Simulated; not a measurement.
# Te2Pb: how the settings move a single-point run

Question: which choices in the input matter for Te2Pb? The cell is built on a prototype (CdCl2 type) and needn't be the phase found in nature.

Computed with an electronic-structure code (reference: DFT, r2SCAN, plane waves, PAW, unless a step's input says otherwise).

1 further run of the same task is left out (it didn't finish).

**1. The system as given**

It takes space group R-3m (No. 166, trigonal). The conventional cell has a = 4.254 Å, b = 4.254 Å, c = 18.793 Å, α = 90.00°, β = 90.00°, γ = 120.00°. Pb (site symmetry -3m) has 6 Te at 3.13 Å as nearest neighbours. Te (site symmetry 3m) has 3 Pb at 3.13 Å and 3 Te at 3.41 Å as nearest neighbours.

As a file:

```
CELL_PARAMETERS angstrom
2.12700 1.22802 6.26421
-2.12700 1.22802 6.26421
0.00000 -2.45604 6.26421
ATOMIC_POSITIONS crystal
Pb 0.00000 0.00000 0.00000
Te 0.22975 0.22975 0.22975
Te 0.77025 0.77025 0.77025
```

**2. Reference**

File input.yaml:

```yaml
crystal:
  lattice:
    - [2.1269962715, 1.2280218699, 6.2642067447]
    - [-2.1269962715, 1.2280218699, 6.2642067447]
    - [0.0, -2.4560437398, 6.2642067447]
  atoms:
    - { symbol: Pb, position: [0.0, 0.0, 0.0] }
    - { symbol: Te, position: [0.2297518143, 0.2297518143, 0.2297518143] }
    - { symbol: Te, position: [0.7702481857, 0.7702481857, 0.7702481857] }
kpoints:
  mp_grid: { grid: [6, 6, 6] }
hamiltonian:
  xc: r2scan
scf:
  occupations: { method: fermi_dirac, width: 0.02 }
  n_extra_bands: 4
output:
  forces: true
  stress: true
  eigenvalues: true
```

Run with:

```bash
> dft run input.yaml --threads 4 --pin off --max-ram 3686MiB --backend cpu --events-out ev --progress --plain --runs-dir out
```

From the output:

```text
[...]
Basis set: ecut = 500 eV, 2531 PW (Γ), FFT grids on a1−a3, a2−a3, a3, exchange–correlation on 128×128×200 points (64 copies of the dense FFT grid, shifted against one another)
[...]
k-points: 32 of 216
[...]
SCF iter   1: F=—  HF=-25910.608007 eV  |F-HF|=—  |Δ(HF+E_count)|=         —  Δρ=4.84e-3  dr2=1.71e-2  dr2_τ=1.19e-3  ethr=1.77e-3  ⟨swp⟩=7.3  Hψ=4130  notcnv=0
preconditioner: auto → LDOS  [metal: Δε(μ)=0.018 eV  Ē_g=12.918 eV  σ=0.020 eV  W_gap=0.21  n_scr=28 (ndim 8)  ℏωp=19.1 eV  f_vac=0.010  D(μ)=4.17/eV (n_scr^D=28)  β→1.0]
SCF iter   2: F=—  HF=-25910.622691 eV  |F-HF|=—  |Δ(HF+E_count)|=   1.47e-2  Δρ=2.49e-3  dr2=7.71e-3  dr2_τ=1.09e-4  ethr=3.72e-5  ⟨swp⟩=3.0  Hψ=1776  notcnv=0
[...]
SCF iter   6: F=—  HF=-25910.620618 eV  |F-HF|=—  |Δ(HF+E_count)|=   3.45e-7  Δρ=2.98e-5  dr2=7.82e-7  dr2_τ=8.94e-9  ethr=2.75e-8  ⟨swp⟩=2.0  Hψ=1598  notcnv=0
SCF iter   7: F=-25910.620618 eV  HF=-25910.620618 eV  |F-HF|=3.28e-8  |Δ(HF+E_count)|=   4.01e-7  Δρ=5.84e-6  dr2=5.07e-8  dr2_τ=3.62e-10  ethr=2.17e-10  ⟨swp⟩=5.3  Hψ=4502  notcnv=0
[...]
SCF converged after 7 iterations
Free energy (F): -25910.620618 eV
[...]
E sigma→0 (E₀):  -25910.617777 eV
[...]
Fermi energy:    8.896967 eV
[...]
  P = ⅓ Tr σ = 0.9468 GPa (9.468 kbar)
[...]
```

It took 2.5 s on 4 threads of Intel Xeon Platinum 8559C (Emerald Rapids), shared host; peak memory 0.71 GiB.

**3. Variant: occupations.method gaussian, occupations.width 0.001**

Edit input.yaml of step 2 so:

```diff
@@ -14,3 +14,3 @@
 scf:
-  occupations: { method: fermi_dirac, width: 0.02 }
+  occupations: { method: gaussian, width: 0.001 }
   n_extra_bands: 4
```

Run with:

```bash
> dft run input.yaml --threads 4 --pin off --max-ram 3686MiB --backend cpu --events-out ev --progress --plain --runs-dir out
```

Standard output (excerpt; [...] marks lines left out):

```text
Warning: RAYON_NUM_THREADS=4 ignored (pool sized by the plan → 4); use --threads N
[...]
scf.n_extra_bands = 4 over 23 filled bands (N_el = 46.0): the run solves 27 bands
[...]
Pseudopotentials: kind: paw
Pseudopotential: Pb, paw, valence charge 14, recommended cutoff 500 eV (meta_gga), Pb.paw
Pseudopotential: Te, paw, valence charge 16, recommended cutoff 500 eV (meta_gga), Te.paw
Functional definition: r2SCAN
[...]
Crystal: 3 atoms, lattice volume = 98.173 Å³
Basis set: ecut = 500 eV, 2531 PW (Γ), FFT grids on a1−a3, a2−a3, a3, exchange–correlation on 128×128×200 points (64 copies of the dense FFT grid, shifted against one another)
Bands: 27, of which v1, the nominal top of the filled ones, is band 23 counted from 1 (22 counted from 0)
Symmetry: 12 space group operations
Space group: R-3m (ITA 166), of the structure as read, at distance tolerance 4.6e-5 Å
k-points: 32 of 216
[...]
SCF iter   1: F=—  HF=-25910.604961 eV  |F-HF|=—  |Δ(HF+E_count)|=         —  Δρ=4.80e-3  dr2=1.67e-2  dr2_τ=1.18e-3  ethr=1.77e-3  ⟨swp⟩=7.4  Hψ=4147  notcnv=0
[...]
SCF iter  10: F=-25910.617493 eV  HF=-25910.617493 eV  |F-HF|=3.50e-9  |Δ(HF+E_count)|=   2.20e-7  Δρ=2.17e-6  dr2=5.98e-9  dr2_τ=1.35e-10  ethr=2.17e-10  ⟨swp⟩=6.9  Hψ=3610  notcnv=0
[...]
SCF converged after 10 iterations
Free energy (F): -25910.617493 eV
[...]
E sigma→0 (E₀):  -25910.617479 eV
Entropy (-TS):   -0.000029 eV (-0.010 meV/atom)
Fermi energy:    8.905353 eV
[...]
--- Forces (eV/Å), atoms counted from 1 ---
  atom   1  Pb    -0.00000000    -0.00000000    -0.00000000
  atom   2  Te     0.00000000     0.00000000     0.00188473
  atom   3  Te     0.00000000    -0.00000000    -0.00188473
[...]
--- Stress (GPa, compression-positive) ---
        0.959848       0.000000      -0.000000
        0.000000       0.959848      -0.000000
       -0.000000      -0.000000       0.929090
  P = ⅓ Tr σ = 0.9496 GPa (9.496 kbar)
--- Band table (eV; the first three rows and the last of 32) ---
  k-point 0: bands = ["-28.6856", "-28.6795", "-28.6731", "-28.6731", "-28.6586", "-28.6586", "-28.6122", "-28.6122", "-28.6102", "-28.6102", "-8.5259", "-8.5259", "-8.4885", "-8.4755", "-8.4755", "-4.2017", "-1.7349", "0.8238", "7.8644", "7.8644", "8.0001", "8.4521", "8.5085", "8.5085", [...]
[...]
```

Run time: 3 s. Hardware: 4 threads of Intel Xeon Platinum 8559C (Emerald Rapids), shared host; peak memory 0.7 GiB.

Changing the smearing hardly moves the energy: +0.1 meV/atom. Cost: 10 SCF cycles against 7.

**4. Variant: n_extra_bands 24**

Edit input.yaml of step 2 so:

```diff
@@ -15,3 +15,3 @@
   occupations: { method: fermi_dirac, width: 0.02 }
-  n_extra_bands: 4
+  n_extra_bands: 24
 output:
```

Run with:

```bash
> dft run input.yaml --threads 4 --pin off --max-ram 3686MiB --backend cpu --events-out ev --progress --plain --runs-dir out
```

Standard output (excerpt; [...] marks lines left out):

```text
Warning: RAYON_NUM_THREADS=4 ignored (pool sized by the plan → 4); use --threads N
[...]
scf.n_extra_bands = 24 over 23 filled bands (N_el = 46.0): the run solves 47 bands
[...]
[... 4 set-up lines as earlier in the session ...]
[...]
Crystal: 3 atoms, lattice volume = 98.173 Å³
Basis set: ecut = 500 eV, 2531 PW (Γ), FFT grids on a1−a3, a2−a3, a3, exchange–correlation on 128×128×200 points (64 copies of the dense FFT grid, shifted against one another)
Bands: 47, of which v1, the nominal top of the filled ones, is band 23 counted from 1 (22 counted from 0)
[... 2 set-up lines as earlier in the session ...]
k-points: 32 of 216
[...]
SCF iter   1: F=—  HF=-25910.608501 eV  |F-HF|=—  |Δ(HF+E_count)|=         —  Δρ=4.88e-3  dr2=1.73e-2  dr2_τ=1.20e-3  ethr=1.77e-3  ⟨swp⟩=6.7  Hψ=7568  notcnv=0  defer=415
[...]
SCF iter   7: F=-25910.620618 eV  HF=-25910.620618 eV  |F-HF|=4.96e-8  |Δ(HF+E_count)|=   8.90e-8  Δρ=8.16e-6  dr2=8.38e-8  dr2_τ=4.40e-10  ethr=2.17e-10  ⟨swp⟩=13.8  Hψ=11151  notcnv=0
[...]
SCF converged after 7 iterations
Free energy (F): -25910.620618 eV
[...]
E sigma→0 (E₀):  -25910.617777 eV
Entropy (-TS):   -0.005683 eV (-1.894 meV/atom)
Fermi energy:    8.896964 eV
[...]
--- Forces (eV/Å), atoms counted from 1 ---
  atom   1  Pb    -0.00000000    -0.00000000     0.00000000
  atom   2  Te     0.00000000     0.00000000     0.00533833
  atom   3  Te     0.00000000    -0.00000000    -0.00533833
[...]
--- Stress (GPa, compression-positive) ---
        0.987630       0.000000      -0.000000
        0.000000       0.987630      -0.000000
       -0.000000       0.000000       0.865348
  P = ⅓ Tr σ = 0.9469 GPa (9.469 kbar)
--- Band table (eV; the first three rows and the last of 32) ---
[...]
```

Run time: 3.1 s. Hardware: 4 threads of Intel Xeon Platinum 8559C (Emerald Rapids), shared host; peak memory 0.74 GiB.

Energy and cycle count are those of the reference, so the change (band count) left the result and the number of cycles as they were.

**5. Variant: occupations.method gaussian, occupations.width 0.05**

Edit input.yaml of step 2 so:

```diff
@@ -14,3 +14,3 @@
 scf:
-  occupations: { method: fermi_dirac, width: 0.02 }
+  occupations: { method: gaussian, width: 0.05 }
   n_extra_bands: 4
```

Run with:

```bash
> dft run input.yaml --threads 4 --pin off --max-ram 3686MiB --backend cpu --events-out ev --progress --plain --runs-dir out
```

Standard output (excerpt; [...] marks lines left out):

```text
Warning: RAYON_NUM_THREADS=4 ignored (pool sized by the plan → 4); use --threads N
[...]
scf.n_extra_bands = 4 over 23 filled bands (N_el = 46.0): the run solves 27 bands
[...]
[... 4 set-up lines as earlier in the session ...]
[...]
Crystal: 3 atoms, lattice volume = 98.173 Å³
Basis set: ecut = 500 eV, 2531 PW (Γ), FFT grids on a1−a3, a2−a3, a3, exchange–correlation on 128×128×200 points (64 copies of the dense FFT grid, shifted against one another)
Bands: 27, of which v1, the nominal top of the filled ones, is band 23 counted from 1 (22 counted from 0)
[... 2 set-up lines as earlier in the session ...]
k-points: 32 of 216
[...]
SCF iter   1: F=—  HF=-25910.607835 eV  |F-HF|=—  |Δ(HF+E_count)|=         —  Δρ=4.84e-3  dr2=1.71e-2  dr2_τ=1.19e-3  ethr=1.77e-3  ⟨swp⟩=6.9  Hψ=4072  notcnv=0
[...]
SCF iter   7: F=-25910.620456 eV  HF=-25910.620456 eV  |F-HF|=3.37e-8  |Δ(HF+E_count)|=   4.22e-7  Δρ=5.92e-6  dr2=5.23e-8  dr2_τ=3.74e-10  ethr=2.17e-10  ⟨swp⟩=5.9  Hψ=4609  notcnv=0
[...]
SCF converged after 7 iterations
Free energy (F): -25910.620456 eV
[...]
E sigma→0 (E₀):  -25910.617741 eV
Entropy (-TS):   -0.005431 eV (-1.810 meV/atom)
Fermi energy:    8.896719 eV
[...]
--- Forces (eV/Å), atoms counted from 1 ---
  atom   1  Pb    -0.00000000     0.00000000     0.00000000
  atom   2  Te     0.00000000     0.00000000     0.00605901
  atom   3  Te    -0.00000000    -0.00000000    -0.00605901
[...]
--- Stress (GPa, compression-positive) ---
        0.986087       0.000000      -0.000000
        0.000000       0.986087      -0.000000
       -0.000000      -0.000000       0.863423
  P = ⅓ Tr σ = 0.9452 GPa (9.452 kbar)
--- Band table (eV; the first three rows and the last of 32) ---
[... band rows left out ...]
[...]
```

It took 2.7 s on 4 threads of Intel Xeon Platinum 8559C (Emerald Rapids), shared host; peak memory 0.71 GiB.

Changing the smearing leaves the energy as it was (0.0 meV/atom).

**6. Changing settings: ecutrho_ratio 8**

Edit input.yaml of step 2 so:

```diff
@@ -16,2 +16,3 @@
   n_extra_bands: 4
+  max_iter: 75
 output:
@@ -20 +21,3 @@
   eigenvalues: true
+basis:
+  ecutrho_ratio: 8
```

Run with:

```bash
> dft run input.yaml --threads 4 --pin off --max-ram 3686MiB --backend cpu --events-out ev --progress --plain --runs-dir out
```

Standard output (excerpt; [...] marks lines left out):

```text
Warning: RAYON_NUM_THREADS=4 ignored (pool sized by the plan → 4); use --threads N
[...]
scf.n_extra_bands = 4 over 23 filled bands (N_el = 46.0): the run solves 27 bands
[...]
[... 4 set-up lines as earlier in the session ...]
[...]
Crystal: 3 atoms, lattice volume = 98.173 Å³
Basis set: ecut = 500 eV, 2531 PW (Γ), FFT grids on a1−a3, a2−a3, a3, exchange–correlation on 180×180×288 points (64 copies of the dense FFT grid, shifted against one another)
Bands: 27, of which v1, the nominal top of the filled ones, is band 23 counted from 1 (22 counted from 0)
[... 2 set-up lines as earlier in the session ...]
k-points: 32 of 216
[...]
SCF iter   1: F=—  HF=-25910.608045 eV  |F-HF|=—  |Δ(HF+E_count)|=         —  Δρ=4.84e-3  dr2=1.71e-2  dr2_τ=1.19e-3  ethr=1.77e-3  ⟨swp⟩=7.3  Hψ=4123  notcnv=0
[...]
SCF iter   7: F=-25910.620616 eV  HF=-25910.620616 eV  |F-HF|=2.77e-8  |Δ(HF+E_count)|=   3.79e-7  Δρ=5.66e-6  dr2=4.69e-8  dr2_τ=3.54e-10  ethr=2.17e-10  ⟨swp⟩=5.2  Hψ=4492  notcnv=0
[...]
SCF converged after 7 iterations
Free energy (F): -25910.620616 eV
[...]
E sigma→0 (E₀):  -25910.617775 eV
Entropy (-TS):   -0.005683 eV (-1.894 meV/atom)
Fermi energy:    8.896970 eV
[...]
--- Forces (eV/Å), atoms counted from 1 ---
  atom   1  Pb     0.00000000     0.00000000    -0.00000000
  atom   2  Te     0.00000000     0.00000000     0.00530381
  atom   3  Te     0.00000000    -0.00000000    -0.00530381
[...]
--- Stress (GPa, compression-positive) ---
        0.987545       0.000000      -0.000000
        0.000000       0.987545       0.000000
       -0.000000       0.000000       0.865297
  P = ⅓ Tr σ = 0.9468 GPa (9.468 kbar)
--- Band table (eV; the first three rows and the last of 32) ---
[... band rows left out ...]
[...]
```

Run time: 3.9 s. Hardware: 4 threads of Intel Xeon Platinum 8559C (Emerald Rapids), shared host; peak memory 1.2 GiB.

Changing the numerical grids leaves the energy as it was (0.0 meV/atom). Cost: 3.9 s against 2.5 s.

**7. Changed: dispersion d3bj**

Edit input.yaml of step 2 so:

```diff
@@ -13,2 +13,3 @@
   xc: r2scan
+  dispersion: d3bj
 scf:
```

Run with:

```bash
> dft run input.yaml --threads 4 --pin off --max-ram 3686MiB --backend cpu --events-out ev --progress --plain --runs-dir out
```

Standard output (excerpt; [...] marks lines left out):

```text
Warning: the engine holds no damping parameters fitted to this dispersion correction and functional, so the run takes those fitted to r2scan beside the three-body term, which d3bj leaves out (hamiltonian.dispersion, under Limitations)
Warning: RAYON_NUM_THREADS=4 ignored (pool sized by the plan → 4); use --threads N
[...]
scf.n_extra_bands = 4 over 23 filled bands (N_el = 46.0): the run solves 27 bands
[...]
[... 4 set-up lines as earlier in the session ...]
[...]
Crystal: 3 atoms, lattice volume = 98.173 Å³
Basis set: ecut = 500 eV, 2531 PW (Γ), FFT grids on a1−a3, a2−a3, a3, exchange–correlation on 128×128×200 points (64 copies of the dense FFT grid, shifted against one another)
Bands: 27, of which v1, the nominal top of the filled ones, is band 23 counted from 1 (22 counted from 0)
[... 2 set-up lines as earlier in the session ...]
k-points: 32 of 216
[...]
SCF iter   1: F=—  HF=-25911.208627 eV  |F-HF|=—  |Δ(HF+E_count)|=         —  Δρ=4.84e-3  dr2=1.71e-2  dr2_τ=1.19e-3  ethr=1.77e-3  ⟨swp⟩=7.3  Hψ=4130  notcnv=0
[...]
SCF iter   7: F=-25911.221238 eV  HF=-25911.221238 eV  |F-HF|=3.28e-8  |Δ(HF+E_count)|=   4.01e-7  Δρ=5.84e-6  dr2=5.07e-8  dr2_τ=3.62e-10  ethr=2.17e-10  ⟨swp⟩=5.3  Hψ=4502  notcnv=0
[...]
SCF converged after 7 iterations
Free energy (F): -25911.221238 eV
[...]
E sigma→0 (E₀):  -25911.218397 eV
Entropy (-TS):   -0.005683 eV (-1.894 meV/atom)
Fermi energy:    8.896967 eV
[...]
--- Forces (eV/Å), atoms counted from 1 ---
  atom   1  Pb     0.00000000     0.00000000     0.00000000
  atom   2  Te     0.00000000     0.00000000     0.00403521
  atom   3  Te     0.00000000    -0.00000000    -0.00403521
[...]
--- Stress (GPa, compression-positive) ---
       -0.007791       0.000000      -0.000000
        0.000000      -0.007791      -0.000000
       -0.000000      -0.000000      -0.145280
  P = ⅓ Tr σ = -0.0536 GPa (-0.536 kbar)
--- Band table (eV; the first three rows and the last of 32) ---
[... band rows left out ...]
[...]
```

Run time: 2.5 s. Hardware: 4 threads of Intel Xeon Platinum 8559C (Emerald Rapids), shared host; peak memory 0.71 GiB.

The energy moves by -200.2 meV/atom, nearly all of it the dispersion term itself (-200.2 meV/atom); that offset belongs to the model and is no gain or loss of stability; the pressure goes from 0.9 to -0.1 GPa. The damping parameters are borrowed, as the log notes.

**8. Changing settings: ecutwfc 350**

Edit input.yaml of step 2 so:

```diff
@@ -20 +20,3 @@
   eigenvalues: true
+basis:
+  ecutwfc: 350
```

Run with:

```bash
> dft run input.yaml --threads 4 --pin off --max-ram 3686MiB --backend cpu --events-out ev --progress --plain --runs-dir out
```

Standard output (excerpt; [...] marks lines left out):

```text
Warning: basis.ecutwfc = 350 eV is below the records' recommended 500 eV, and the density's cutoff is lower with it unless basis.ecutrho_ratio is high enough to keep the records' density cutoff: compare with a run at a higher cutoff
Warning: RAYON_NUM_THREADS=4 ignored (pool sized by the plan → 4); use --threads N
[...]
scf.n_extra_bands = 4 over 23 filled bands (N_el = 46.0): the run solves 27 bands
[...]
[... 4 set-up lines as earlier in the session ...]
[...]
Crystal: 3 atoms, lattice volume = 98.173 Å³
Basis set: ecut = 350 eV, 1471 PW (Γ), FFT grids on a1−a3, a2−a3, a3, exchange–correlation on 108×108×180 points (64 copies of the dense FFT grid, shifted against one another)
Bands: 27, of which v1, the nominal top of the filled ones, is band 23 counted from 1 (22 counted from 0)
[... 2 set-up lines as earlier in the session ...]
k-points: 32 of 216
[...]
SCF iter   1: F=—  HF=-25910.595328 eV  |F-HF|=—  |Δ(HF+E_count)|=         —  Δρ=4.87e-3  dr2=1.71e-2  dr2_τ=1.12e-3  ethr=1.77e-3  ⟨swp⟩=7.1  Hψ=4074  notcnv=0
[...]
SCF iter   7: F=-25910.608097 eV  HF=-25910.608097 eV  |F-HF|=2.92e-8  |Δ(HF+E_count)|=   2.91e-7  Δρ=5.42e-6  dr2=4.38e-8  dr2_τ=2.93e-10  ethr=2.17e-10  ⟨swp⟩=4.8  Hψ=4304  notcnv=0
[...]
SCF converged after 7 iterations
Free energy (F): -25910.608097 eV
[...]
E sigma→0 (E₀):  -25910.605254 eV
Entropy (-TS):   -0.005686 eV (-1.895 meV/atom)
Fermi energy:    8.897816 eV
[...]
--- Forces (eV/Å), atoms counted from 1 ---
  atom   1  Pb     0.00000000     0.00000000     0.00000000
  atom   2  Te     0.00000000     0.00000000     0.00509457
  atom   3  Te     0.00000000     0.00000000    -0.00509457
[...]
--- Stress (GPa, compression-positive) ---
        0.983650       0.000000      -0.000000
        0.000000       0.983650       0.000000
       -0.000000       0.000000       0.861728
  P = ⅓ Tr σ = 0.9430 GPa (9.430 kbar)
--- Band table (eV; the first three rows and the last of 32) ---
[... band rows left out ...]
[...]
```

Wall time 1.7 s (4 threads of Intel Xeon Platinum 8559C (Emerald Rapids), shared host); peak memory 0.6 GiB.

Changing the cutoff moves the energy by +4.2 meV/atom. The lower cutoff gives the higher energy: the smaller basis describes the state less well. The log warns that the cutoff is under what these potentials recommend, so the shift is basis error. Cost: 1.7 s against 2.5 s.

**9. Comparison**

```csv
run,ending,energy change,pressure (GPa),gap (eV),force (eV/Å),cycles,time
reference,converged,0,0.9,0.00,0.01,7,2.5 s
"1: occupations.method gaussian, occupations.width 0.001",converged,+0.1 meV/atom (σ→0),0.9,0.00,0.00,10,3 s
2: n_extra_bands 24,converged,0.0 meV/atom,0.9,0.00,0.01,7,3.1 s
"3: occupations.method gaussian, occupations.width 0.05",converged,0.0 meV/atom (σ→0),0.9,0.00,0.01,7,2.7 s
4: ecutrho_ratio 8,converged,0.0 meV/atom,0.9,0.00,0.01,7,3.9 s
5: dispersion d3bj,converged,-200.2 meV/atom (offset of the dispersion model),-0.1,0.00,0.00,7,2.5 s
6: ecutwfc 350,converged,+4.2 meV/atom,0.9,0.00,0.01,7,1.7 s
```

Residual by cycle in the longest SCF loop of each run; runs are numbered as in the table. The quantity is the density residual dr2, in eV.

```csv
cycle,reference,run 1,run 2,run 3,run 4,run 5,run 6
1,0.0171,0.0167,0.0173,0.0171,0.0171,0.0171,0.0171
2,0.00771,0.0087,0.00815,0.00782,0.00769,0.00771,0.00757
3,0.00114,0.0033,0.0012,0.00118,0.00114,0.00114,0.00113
4,1.3e-4,0.00293,9.4e-5,1.3e-4,1.2e-4,1.3e-4,1.4e-4
5,1.3e-5,0.00193,1.6e-5,1.3e-5,1.3e-5,1.3e-5,1.2e-5
6,7.8e-7,8.9e-4,1.5e-6,8.2e-7,8.1e-7,7.8e-7,8.0e-7
7,5.1e-8,2.0e-5,8.4e-8,5.2e-8,4.7e-8,5.1e-8,4.4e-8
8,-,2.5e-6,-,-,-,-,-
9,-,1.5e-7,-,-,-,-,-
10,-,6.0e-9,-,-,-,-,-
```

**Reading.** Semilocal functionals close small gaps, so the missing gap need not be the real solid's. Run 6 ran under the cutoff that the potentials recommend, as the log warns, so basis error is mixed into its values. Of the variants the dearest is «ecutrho_ratio 8» (3.9 s), the cheapest «ecutwfc 350» (1.7 s), on a shared host.
